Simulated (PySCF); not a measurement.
**doublet C5H8OS+: levels of theory compared**

Wanted: a comparison of 6 runs (UHF/STO-3G, U-wB97X/6-31G*, UB2PLYP/6-31G*, UB3LYP/6-31G*, UM06-2X/6-31G*, USCS-MP2/6-31G*) of doublet C5H8OS+. The job is set up through a Python script.

The calculation is run with PySCF 2.14.0.

3 further runs of the same task are left out: 3 set aside as unsound or not needed.

### Step 1. The system as given

C5H8OS+ has 15 atoms, charge +1, and is taken as a doublet. As SMILES of the parent species, `O=C1CCSCC1`. The coordinates come from a GFN2-xTB relaxation. This is one conformer, not always the lowest. That shape belongs to the parent species and isn't relaxed for this state.

Bond lengths: O1–C2 1.204 Å, C2–C3 1.513 Å, C3–C4 1.518 Å, C4–S5 1.829 Å, S5–C6 1.829 Å, C2–C7 1.513 Å, C6–C7 1.518 Å, C3–H8 1.093 Å, C3–H9 1.095 Å, C4–H10 1.089 Å, C4–H11 1.091 Å, C6–H12 1.091 Å, C6–H13 1.089 Å, C7–H14 1.093 Å, C7–H15 1.094 Å. Some angles: O1–C2–C3 122.6°, O1–C2–C7 122.6°, C3–C2–C7 114.8°, C2–C3–C4 112.7°, C3–C4–S5 112.0°, C4–S5–C6 99.3°, S5–C6–C7 112.2°, C2–C7–C6 112.8°, C2–C3–H8 108.7°, C2–C3–H9 107.7°.

### Step 2. The energy at UHF/STO-3G (run 1)

Contents of run.py:

```python
from pyscf import gto

molecule = gto.M(
    atom=[
    ('O', (-2.316770, -0.268950, -0.904080)),
    ('C', (-1.201600, -0.140430, -0.469970)),
    ('C', (-0.173970, -1.249750, -0.519900)),
    ('C', (0.746520, -1.249350, 0.687220)),
    ('S', (1.846740, 0.211000, 0.708880)),
    ('C', (0.745820, 1.424060, -0.104650)),
    ('C', (-0.720050, 1.143010, 0.170950)),
    ('H', (-0.694310, -2.206870, -0.602330)),
    ('H', (0.414350, -1.117370, -1.433440)),
    ('H', (1.410620, -2.112470, 0.673000)),
    ('H', (0.175030, -1.261270, 1.616540)),
    ('H', (0.952850, 1.407700, -1.175850)),
    ('H', (1.038900, 2.394660, 0.293700)),
    ('H', (-1.339010, 1.968090, -0.189340)),
    ('H', (-0.885120, 1.057940, 1.249270)),
],
    verbose=3,
    spin=1,
    charge=1,
    max_memory=1860,
    basis='sto-3g',
)

mf = molecule.UHF()
mf.conv_tol = 1e-10
mf.kernel()
if not mf.converged:
    mf = mf.newton().run(mf.mo_coeff, mf.mo_occ)

e_final = mf.e_tot
print(f'total energy: {e_final:.8f} hartree')
```

The run is started by

```bash
$ OMP_NUM_THREADS=1 python run.py
```

Output:

```text
converged SCF energy = -658.520965709189  <S^2> = 0.76068932  2S+1 = 2.0106609
total energy: -658.52096571 hartree
```

Wall time 1.1 s (1 thread of Arm Neoverse V2, shared host); peak memory 0.12 GiB.

### Step 3. The energy at U-wB97X/6-31G(d) (spherical functions) (run 2)

Contents of job.py:

```python
from pyscf import gto, dft

mol = gto.Mole()
mol.atom = '''
O     -2.316770    -0.268950    -0.904080
C     -1.201600    -0.140430    -0.469970
C     -0.173970    -1.249750    -0.519900
C      0.746520    -1.249350     0.687220
S      1.846740     0.211000     0.708880
C      0.745820     1.424060    -0.104650
C     -0.720050     1.143010     0.170950
H     -0.694310    -2.206870    -0.602330
H      0.414350    -1.117370    -1.433440
H      1.410620    -2.112470     0.673000
H      0.175030    -1.261270     1.616540
H      0.952850     1.407700    -1.175850
H      1.038900     2.394660     0.293700
H     -1.339010     1.968090    -0.189340
H     -0.885120     1.057940     1.249270
'''
mol.max_memory = 1860
mol.verbose = 3
mol.spin = 1
mol.charge = 1
mol.basis = '6-31g*'
mol.build()

calc0 = dft.UKS(mol, xc='wb97x')
calc0.grids.level = 5
calc0.conv_tol = 1e-10
calc0.kernel()
if not calc0.converged:
    calc0 = calc0.newton().run(calc0.mo_coeff, calc0.mo_occ)

energy = calc0.e_tot
print('Final energy', energy)
```

The run is started by

```bash
$ OMP_NUM_THREADS=1 python job.py
```

Output:

```text
WARN: HOMO -0.269664769213584 >= LUMO -0.269664769213586

converged SCF energy = -668.347095795782  <S^2> = 0.75460506  2S+1 = 2.0045998
Final energy -668.347095795782
```

Run time: 3.3 min. Hardware: 1 thread of Arm Neoverse V2, shared host; peak memory 0.7 GiB.

Runs 3 to 5 aren't shown in full; the table further down has their settings and results.

### Step 4. The energy at USCS-MP2/6-31G(d) (spherical functions) (run 6)

Contents of run.py:

```python
from pyscf import gto, scf, mp

system = gto.M(
    atom='''
O     -2.316770    -0.268950    -0.904080
C     -1.201600    -0.140430    -0.469970
C     -0.173970    -1.249750    -0.519900
C      0.746520    -1.249350     0.687220
S      1.846740     0.211000     0.708880
C      0.745820     1.424060    -0.104650
C     -0.720050     1.143010     0.170950
H     -0.694310    -2.206870    -0.602330
H      0.414350    -1.117370    -1.433440
H      1.410620    -2.112470     0.673000
H      0.175030    -1.261270     1.616540
H      0.952850     1.407700    -1.175850
H      1.038900     2.394660     0.293700
H     -1.339010     1.968090    -0.189340
H     -0.885120     1.057940     1.249270
''',
    basis='6-31g*',
    spin=1,
    charge=1,
    max_memory=1860,
    verbose=3,
)

mf = scf.UHF(system)
mf.conv_tol = 1e-10
mf.kernel()
if not mf.converged:
    mf = mf.newton().run(mf.mo_coeff, mf.mo_occ)

pt = mp.MP2(mf, frozen=11).run()
e_tot = mf.e_tot + 1.2 * pt.e_corr_os + pt.e_corr_ss / 3
print(f'total energy: {e_tot:.8f} hartree')
```

The run is started by

```bash
$ OMP_NUM_THREADS=1 python run.py
```

Output:

```text
converged SCF energy = -666.081761214895  <S^2> = 0.76362079  2S+1 = 2.0135747
E(UMP2) = -666.989133346593  E_corr = -0.907372131698436
E(SCS-UMP2) = -666.96951008068  E_corr = -0.887748865785061
total energy: -666.96951008 hartree
```

It took 11 s on 1 thread of Arm Neoverse V2, shared host; peak memory 0.45 GiB.

### Step 5. The series

| run | level | integration grid | frozen core orbitals | energy (Eh) | HOMO energy (eV) | LUMO energy (eV) | ⟨S²⟩ | wall time |
| --- | --- | --- | --- | --- | --- | --- | --- | --- |
| 1 | UHF/STO-3G | – | – | -658.520966 | -13.55 | -3.78 | 0.761 | 1.1 s |
| 2 | U-wB97X/6-31G* (spherical functions) | 5 | – | -668.347096 | -13.93 | -8.65 | 0.755 | 3.3 min |
| 3 | UB2PLYP/6-31G* (spherical functions) | 5 | 11 | -667.972421 | -13.02 | -9.23 | 0.757 | 2.4 min |
| 4 | UB3LYP/6-31G* (spherical functions) | 5 | – | -668.435101 | -11.62 | -10.74 | 0.753 | 2.2 min |
| 5 | UM06-2X/6-31G* (spherical functions) | 5 | – | -668.267900 | -13.11 | -9.87 | 0.754 | 5 min |
| 6 | USCS-MP2/6-31G* (spherical functions) | – | 11 | -666.969510 | -15.57 | -6.30 | 0.764 | 11 s |

### Step 6. Outcome

```
                                                         quantity          value
                                              run 6: total energy  -666.96951 Eh
run 6: HOMO energy (Hartree–Fock orbitals) (highest over α and β)      -15.57 eV
 run 6: LUMO energy (Hartree–Fock orbitals) (lowest over α and β)       -6.30 eV
              run 6: correlation energy (11 core orbitals frozen)     -887.7 mEh
                         run 6: ⟨S²⟩ of the reference determinant          0.764
```

**Reading.** Totals of different functionals can't be ranked against each other. In run 1 the basis is minimal, so the values are rough. All runs together took 13 min, the longest 5 min.
